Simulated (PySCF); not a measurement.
# C3H4F3PSe: vibronic structure

Wanted: vibronic structure for C3H4F3PSe (`FC(F)(F)[C@@H]1C[P@@H]1=[Se]`).

Computed with PySCF 2.14.0 and routines of our own; the level stands in each step. Atoms count from 0.

## (1) The system as given

12 atoms, charge 0, multiplicity 1; geometry from: GFN2-xTB.

## (2) Vibronic structure: TDA LC-wPBE/cc-pVDZ

The job: settings as JSON, then the geometry in Å.

```
{"job": {"kind": "vib", "xc": "LC-wPBE", "basis": "cc-pVDZ", "tda": true}, "charge": 0, "multiplicity": 1}
F     -1.738835    -1.671107    -0.435615
C     -1.272414    -0.426881    -0.607826
F     -2.354685     0.368181    -0.717101
F     -0.660003    -0.395419    -1.795094
C     -0.374614    -0.003001     0.510892
C      0.581140     1.165178     0.212485
P      1.413264    -0.449675     0.407554
Se     2.392055    -1.603975    -1.002904
H     -0.898505     0.004496     1.460924
H      0.658819     1.931871     0.971548
H      0.533480     1.559967    -0.796283
H      1.721498    -0.480321     1.765394
```

Method: TDA LC-wPBE/cc-pVDZ vertical-gradient vibronic structure (displaced harmonic oscillators, Condon), gas phase.

The run is started by

```console
> OMP_NUM_THREADS=1 python excited_run.py task.json out
```

The driver reads the jobs from task.json and runs them one after another.

What it wrote:

```text
final grid: 55072 points
cycle   1  E = -3158.2054111730  dE =  9.771e-01  |g| = 1.081e+00  |ddm| = 5.997e+00
cycle   2  E = -3158.2028174969  dE =  2.594e-03  |g| = 1.203e+00  |ddm| = 3.320e+00
cycle   3  E = -3158.4578017702  dE = -2.550e-01  |g| = 6.348e-02  |ddm| = 1.618e+00
cycle   4  E = -3158.4587888647  dE = -9.871e-04  |g| = 2.742e-02  |ddm| = 1.398e-01
cycle   5  E = -3158.4589956030  dE = -2.067e-04  |g| = 6.740e-03  |ddm| = 7.038e-02
cycle   6  E = -3158.4590124452  dE = -1.684e-05  |g| = 1.991e-03  |ddm| = 1.483e-02
cycle   7  E = -3158.4590143643  dE = -1.919e-06  |g| = 6.648e-04  |ddm| = 6.525e-03
cycle   8  E = -3158.4590146097  dE = -2.455e-07  |g| = 3.184e-04  |ddm| = 2.064e-03
cycle   9  E = -3158.4590146512  dE = -4.144e-08  |g| = 1.095e-04  |ddm| = 7.742e-04
cycle  10  E = -3158.4590146600  dE = -8.840e-09  |g| = 3.032e-05  |ddm| = 4.171e-04
cycle  11  E = -3158.4590146610  dE = -1.037e-09  |g| = 1.186e-05  |ddm| = 1.509e-04
cycle  12  E = -3158.4590146612  dE = -1.210e-10  |g| = 5.752e-06  |ddm| = 5.227e-05
converged SCF energy = -3158.4590146612

Singlet excitations (eV, f): 4.712 (0.0029)  4.974 (0.0047)  5.480 (0.0035)  5.764 (0.0926)  6.105 (0.0057)  7.160 (0.2089)

State S1  4.7117 eV  f = 0.00291  H->L 0.96
  relaxed dipole 3.564 D, largest gradient of the excitation energy 0.0986 Eh/bohr
  mode    cm-1        S   lambda/meV  Raman
    8    437.0   19.8684    1076.5   1.000
    9    470.2    2.9356     171.2   0.171
    4    163.8    7.6808     156.0   0.054
   10    509.8    0.9587      60.6   0.066
    7    383.2    0.5733      27.2   0.022
    5    224.0    0.8697      24.2   0.011
    6    315.6    0.6167      24.1   0.016
   17    869.9    0.1856      20.0   0.037
   11    538.2    0.2469      16.5   0.019
   14    724.9    0.1028       9.2   0.014
   27   2234.9    0.0307       8.5   0.040
   19    990.3    0.0650       8.0   0.017
  reorganisation energy 1.6359 eV, total S 34.830, 0-0 3.0758 eV

State S4  5.7639 eV  f = 0.09259  H->L+1 0.72, H-1->L+2 0.12
  relaxed dipole 2.325 D, largest gradient of the excitation energy 0.0496 Eh/bohr
  mode    cm-1        S   lambda/meV  Raman
    8    437.0    3.2098     173.9   1.000
    6    315.6    1.8496      72.4   0.301
    3    124.3    2.1294      32.8   0.054
    2     72.6    2.6701      24.0   0.023
    7    383.2    0.4329      20.6   0.104
   15    744.6    0.2183      20.2   0.197
   18    943.4    0.1431      16.7   0.208
    4    163.8    0.7813      15.9   0.034
   25   1276.5    0.0913      14.4   0.243
    9    470.2    0.2001      11.7   0.072
   14    724.9    0.1281      11.5   0.110
   17    869.9    0.0850       9.2   0.105
  reorganisation energy 0.4546 eV, total S 12.244, 0-0 5.3093 eV
  absorption maximum 5.737 eV, width 0.432 eV

State S6  7.1595 eV  f = 0.20885  H-1->L+2 0.68, H-2->L 0.10, H->L+1 0.10
  relaxed dipole 1.612 D, largest gradient of the excitation energy 0.0575 Eh/bohr
  mode    cm-1        S   lambda/meV  Raman
   27   2234.9    0.5259     145.7   1.000
    8    437.0    2.3658     128.2   0.172
   14    724.9    0.4525      40.7   0.091
   10    509.8    0.6154      38.9   0.061
    4    163.8    1.6973      34.5   0.017
   17    869.9    0.2458      26.5   0.071
    9    470.2    0.3489      20.3   0.029
    3    124.3    1.3020      20.1   0.008
    5    224.0    0.5287      14.7   0.010
   13    684.5    0.1183      10.0   0.021
   16    822.6    0.0616       6.3   0.016
   19    990.3    0.0457       5.6   0.017
  reorganisation energy 0.5122 eV, total S 8.503, 0-0 6.6473 eV
  absorption maximum 7.049 eV, width 0.600 eV

State T1  3.9755 eV  f = 0.00000  H->L 0.94
  relaxed dipole 3.690 D, largest gradient of the excitation energy 0.1036 Eh/bohr
  mode    cm-1        S   lambda/meV  Raman
    8    437.0   21.5057    1165.2   1.000
    4    163.8   10.8652     220.7   0.071
    9    470.2    3.1094     181.3   0.167
   10    509.8    1.2094      76.4   0.077
    7    383.2    0.5484      26.1   0.020
    5    224.0    0.9027      25.1   0.011
    6    315.6    0.4954      19.4   0.012
   11    538.2    0.2323      15.5   0.016
   14    724.9    0.1711      15.4   0.022
   17    869.9    0.1310      14.1   0.024
    3    124.3    0.5212       8.0   0.002
   19    990.3    0.0536       6.6   0.013
  reorganisation energy 1.8071 eV, total S 40.520, 0-0 2.1684 eV
```

It took 59 s on 1 thread of INTEL XEON PLATINUM 8581C at 2.10GHz, shared host; peak memory 0.87 GiB.

The fields below are evaluated on a grid from the run's orbitals.

Frontier orbitals at LC-wPBE/cc-pVDZ, with the share of their density that lies nearest to each atom:

| orbital | energy (eV) | lies on |
| --- | --- | --- |
| HOMO | -8.91 | Se7 76 %; C4, C5 about 6 % each; P6 7 % |
| LUMO | 1.80 | Se7 43 %; P6 25 %; H11 14 % |

ELF in a plane through or near 4 of the atoms.

Values, 10 rows by 14 columns:
```
0.00 0.00 0.00 0.00 0.00 0.00 0.00 0.00 0.00 0.00 0.00 0.00 0.00 0.00
0.00 0.00 0.04 0.24 0.43 0.52 0.42 0.10 0.00 0.00 0.00 0.00 0.00 0.00
0.00 0.02 0.58 0.87 0.23 0.25 0.87 0.60 0.01 0.00 0.00 0.00 0.00 0.00
0.00 0.02 0.50 0.80 0.28 0.20 0.64 0.05 0.16 0.11 0.01 0.00 0.00 0.00
0.00 0.00 0.06 0.33 0.69 0.24 0.39 0.03 0.45 0.60 0.07 0.01 0.00 0.00
0.00 0.00 0.01 0.17 0.76 0.93 0.59 0.51 0.47 0.51 0.78 0.79 0.13 0.00
0.00 0.00 0.00 0.02 0.39 0.89 0.46 0.58 0.06 0.46 0.83 0.48 0.03 0.00
0.00 0.00 0.00 0.01 0.88 0.99 0.89 0.05 0.00 0.00 0.00 0.00 0.00 0.00
0.00 0.00 0.00 0.00 0.00 0.03 0.01 0.00 0.00 0.00 0.00 0.00 0.00 0.00
0.00 0.00 0.00 0.00 0.00 0.00 0.00 0.00 0.00 0.00 0.00 0.00 0.00 0.00
```
The map spans 10.0 Å across and 10.2 Å up, centred on the molecule. Atoms in the plane (x, y in Å): F2 (2.4, -0.7), C5 (-0.8, -0.9), Se7 (-1.7, 2.5), H9 (-1.2, -1.9).

log10 of the density (e/Å³) in the same plane.

Ten even steps from ' ' (-4.0) to '@' (2.1):
```
            ..............                              
        ..::::----------::::..                          
........::----==========----::....                      
......::--====++++**++++====--::..                      
....::--==++++**######**++====--::....                  
....::--==++++**%%@@%%**++====----::::::::..            
  ..::--====++****##****++==============--::::          
    ..::--====++********++====++++****++==--::..        
    ..::--====++********++++==++******++++==--::..      
      ::::--==++++******++++++++**##****++++==--::      
      ..::--====++********************######**==--..    
      ....::--==++****%%%%****++++++**##%%##**==--..    
        ..::--====****##****++======++******++==::      
          ..::--==********++==--------======--::..      
          ....----==++++====--::::..........            
            ..::::--==----::::....                      
                ....::::....                            
                                                        
                                                        
                                                        
```
The map spans 10.0 Å across and 10.2 Å up, centred on the molecule. Atoms in the plane (x, y in Å): F2 (2.4, -0.7), C5 (-0.8, -0.9), Se7 (-1.7, 2.5), H9 (-1.2, -1.9).

On the surface of density 0.002 e/bohr³ the electrostatic potential runs from -1.13 V near F3 to 1.79 V near H11.

## (3) Vibronic structure: TDA LC-wPBE/6-31G

The job: settings as JSON, then the geometry in Å.

```
{"job": {"kind": "vib", "xc": "LC-wPBE", "basis": "6-31G", "tda": true, "nstates": 10, "scf": {"max_cycle": 54}, "maxiter": 30}, "charge": 0, "multiplicity": 1}
F     -1.912718    -1.838218    -0.479176
C     -1.399655    -0.469569    -0.668609
F     -2.590154     0.404999    -0.788811
F     -0.726003    -0.434961    -1.974603
C     -0.412075    -0.003301     0.561981
C      0.639254     1.281696     0.233734
P      1.554590    -0.494643     0.448309
Se     2.631260    -1.764373    -1.103194
H     -0.988356     0.004946     1.607016
H      0.724701     2.125058     1.068703
H      0.586828     1.715964    -0.875911
H      1.893648    -0.528353     1.941933
```

With the program's defaults for keys left out, this is: TDA LC-wPBE/6-31G vertical-gradient vibronic structure (displaced harmonic oscillators, Condon), gas phase.

What it wrote:

```text
final grid: 55072 points
cycle   1  E = -3157.4058061543  dE = -4.765e-01  |g| = 1.191e+00  |ddm| = 3.312e+00
cycle   2  E = -3157.1527913709  dE =  2.530e-01  |g| = 1.781e+00  |ddm| = 3.071e+00
cycle   3  E = -3157.8065655102  dE = -6.538e-01  |g| = 7.610e-02  |ddm| = 1.700e+00
cycle   4  E = -3157.8089417576  dE = -2.376e-03  |g| = 5.506e-02  |ddm| = 1.747e-01
cycle   5  E = -3157.8099636337  dE = -1.022e-03  |g| = 1.206e-02  |ddm| = 7.716e-02
cycle   6  E = -3157.8101117604  dE = -1.481e-04  |g| = 6.448e-03  |ddm| = 4.759e-02
cycle   7  E = -3157.8101359386  dE = -2.418e-05  |g| = 2.466e-03  |ddm| = 1.699e-02
cycle   8  E = -3157.8101432331  dE = -7.294e-06  |g| = 7.673e-04  |ddm| = 1.391e-02
cycle   9  E = -3157.8101437481  dE = -5.150e-07  |g| = 2.753e-04  |ddm| = 2.953e-03
cycle  10  E = -3157.8101438172  dE = -6.907e-08  |g| = 1.062e-04  |ddm| = 1.245e-03
cycle  11  E = -3157.8101438256  dE = -8.416e-09  |g| = 4.091e-05  |ddm| = 3.639e-04
cycle  12  E = -3157.8101438282  dE = -2.588e-09  |g| = 1.451e-05  |ddm| = 2.833e-04
cycle  13  E = -3157.8101438284  dE = -2.451e-10  |g| = 1.094e-05  |ddm| = 6.667e-05
converged SCF energy = -3157.8101438284

Singlet excitations (eV, f): 2.728 (0.0016)  2.877 (0.0034)  4.507 (0.0041)  4.793 (0.1127)  5.682 (0.0039)  6.239 (0.0554)  6.902 (0.0064)  7.284 (0.0595)  7.393 (0.0037)  7.452 (0.0060)

State S1  2.7278 eV  f = 0.00161  H->L 0.94
  relaxed dipole 5.106 D, largest gradient of the excitation energy 0.0727 Eh/bohr
  mode    cm-1        S   lambda/meV  Raman
    8    437.0   10.5605     572.2   1.000
    4    163.8    5.0264     102.1   0.067
    9    470.2    1.4930      87.0   0.164
   10    509.8    0.6392      40.4   0.082
    7    383.2    0.3319      15.8   0.024
   27   2234.9    0.0441      12.2   0.109
    6    315.6    0.2509       9.8   0.012
    5    224.0    0.3007       8.4   0.007
   14    724.9    0.0813       7.3   0.021
   17    869.9    0.0580       6.3   0.022
   11    538.2    0.0562       3.8   0.008
    2     72.6    0.4033       3.6   0.001
  reorganisation energy 0.8808 eV, total S 19.423, 0-0 1.8470 eV

State S4  4.7934 eV  f = 0.11270  H->L+1 0.78
  relaxed dipole 3.908 D, largest gradient of the excitation energy 0.0471 Eh/bohr
  mode    cm-1        S   lambda/meV  Raman
    6    315.6    2.1496      84.1   0.786
    8    437.0    0.9965      54.0   0.699
   14    724.9    0.5185      46.6   1.000
   25   1276.5    0.1463      23.2   0.875
    2     72.6    1.5157      13.7   0.029
    7    383.2    0.2793      13.3   0.151
    4    163.8    0.5959      12.1   0.059
   23   1094.7    0.0835      11.3   0.367
   13    684.5    0.1225      10.4   0.211
   18    943.4    0.0871      10.2   0.285
   10    509.8    0.0961       6.1   0.092
   24   1178.3    0.0354       5.2   0.180
  reorganisation energy 0.3067 eV, total S 6.864, 0-0 4.4867 eV
  absorption maximum 4.759 eV, width 0.370 eV

State S8  7.2844 eV  f = 0.05951  H-2->L+1 0.67, H-2->L 0.09, H-3->L+1 0.08
  relaxed dipole 6.438 D, largest gradient of the excitation energy 0.0961 Eh/bohr
  mode    cm-1        S   lambda/meV  Raman
   23   1094.7    1.2062     163.7   1.000
   25   1276.5    0.8098     128.2   0.913
    6    315.6    3.2056     125.4   0.221
   19    990.3    0.5516      67.7   0.374
    8    437.0    1.2384      67.1   0.164
   22   1074.1    0.4761      63.4   0.380
   20   1031.7    0.4467      57.1   0.329
   13    684.5    0.5114      43.4   0.166
    7    383.2    0.4831      22.9   0.049
   12    612.2    0.2294      17.4   0.059
   17    869.9    0.1431      15.4   0.075
   26   1380.6    0.0770      13.2   0.102
  reorganisation energy 0.8481 eV, total S 11.220, 0-0 6.4364 eV
  absorption maximum 7.238 eV, width 0.728 eV

State T1  1.9079 eV  f = 0.00000  H->L 0.92
  relaxed dipole 5.073 D, largest gradient of the excitation energy 0.0776 Eh/bohr
  mode    cm-1        S   lambda/meV  Raman
    8    437.0   11.7689     637.7   1.000
    4    163.8    5.8945     119.7   0.070
    9    470.2    1.6744      97.6   0.165
   10    509.8    0.7541      47.7   0.087
    7    383.2    0.3446      16.4   0.023
   14    724.9    0.1420      12.8   0.033
    5    224.0    0.3556       9.9   0.008
    6    315.6    0.2421       9.5   0.011
   27   2234.9    0.0324       9.0   0.072
   17    869.9    0.0529       5.7   0.018
    2     72.6    0.5393       4.9   0.001
   11    538.2    0.0686       4.6   0.009
  reorganisation energy 0.9892 eV, total S 22.127, 0-0 0.9187 eV
```

It took 38 s on 1 thread of INTEL XEON PLATINUM 8581C at 2.10GHz, shared host; peak memory 0.87 GiB.

All coordinates were scaled by 1.1, so these values belong to a distorted geometry and are kept out of the summary.

## (4) Summary of results

| quantity | value |
| --- | --- |
| S1: vertical, reorganisation, 0-0, total S (step 2, TDA LC-wPBE/cc-pVDZ, modes from GFN2-xTB) | 4.71, 1.64, 3.08 eV; 34.8 |
| S4: vertical, reorganisation, 0-0, total S (step 2, TDA LC-wPBE/cc-pVDZ, modes from GFN2-xTB) | 5.76, 0.45, 5.31 eV; 12.2 |
| S6: vertical, reorganisation, 0-0, total S (step 2, TDA LC-wPBE/cc-pVDZ, modes from GFN2-xTB) | 7.16, 0.51, 6.65 eV; 8.5 |
| potential on the surface of density 0.002 e/bohr³, 1st and 99th percentile | -1.13 V and 1.79 V |
| runs | 0 failed, 1 ended on unsound input |

What this shows: Steps that list no spin-orbit terms leave them out, which matters at and beside the heavy atoms. In step 2 the harmonic model is doubtful. Where the total S runs above about 15, the geometry moves far on excitation and the harmonic model is stretched, so its 0-0 value is in doubt. The vibronic model keeps the ground-state modes (from xTB) and shifts them along the gradient alone, so it can miss much of the relaxation that a full optimisation finds.

Hardware used for the timed runs behind this: one thread of Intel Xeon Platinum 8581C. The machines were shared with other jobs.
